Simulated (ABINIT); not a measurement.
Here is an ABINIT 10.8.3 (patched build) calculation.

run.abi

```
# Pseudopotentials
pp_dirpath "./"
pseudos "Zr.upf, B.upf"

# Structure
acell 6.2135074315 6.2135074315 6.2135074315
rprim
     0.0000000000     0.7071067812     0.7071067812
     0.7071067812     0.0000000000     0.7071067812
     0.7071067812     0.7071067812     0.0000000000
ntypat 2
znucl 40 5
natom 2
typat 1 2
xred
     0.0000000000     0.0000000000     0.0000000000
     0.5000000000     0.5000000000     0.5000000000

# Plane-wave basis
ecut 28.0

# k points
kptopt 1
ngkpt 8 8 8
nshiftk 1
shiftk 0.0 0.0 0.0

# Exchange and correlation
ixc 11

# Bands and occupations
nband 12
occopt 3
tsmear 0.00183747

# SCF cycle
nstep 100
tolvrs 1.0e-10

# Output
iomode 3
prtwf 0
prteig 0
prtebands 0
enunit 2
prtden 1
prtvha 1
prtvclmb 1
prtpot 1
prtelf 1
```

Potentials or basis: PseudoDojo NC SR PBE v0.4.1 standard.

Command:

```sh
$ mpirun --bind-to none -np 4 abinit run.abi > log 2>&1
```

Question: What does it give for the band gap on the k mesh?

Answer: None (metal or under the smearing width).

The PBE single point behind this (2 atoms in its input) took 4.1 s of wall time on 4 MPI ranks of Arm Neoverse V2. The host was shared, so the time is rough.
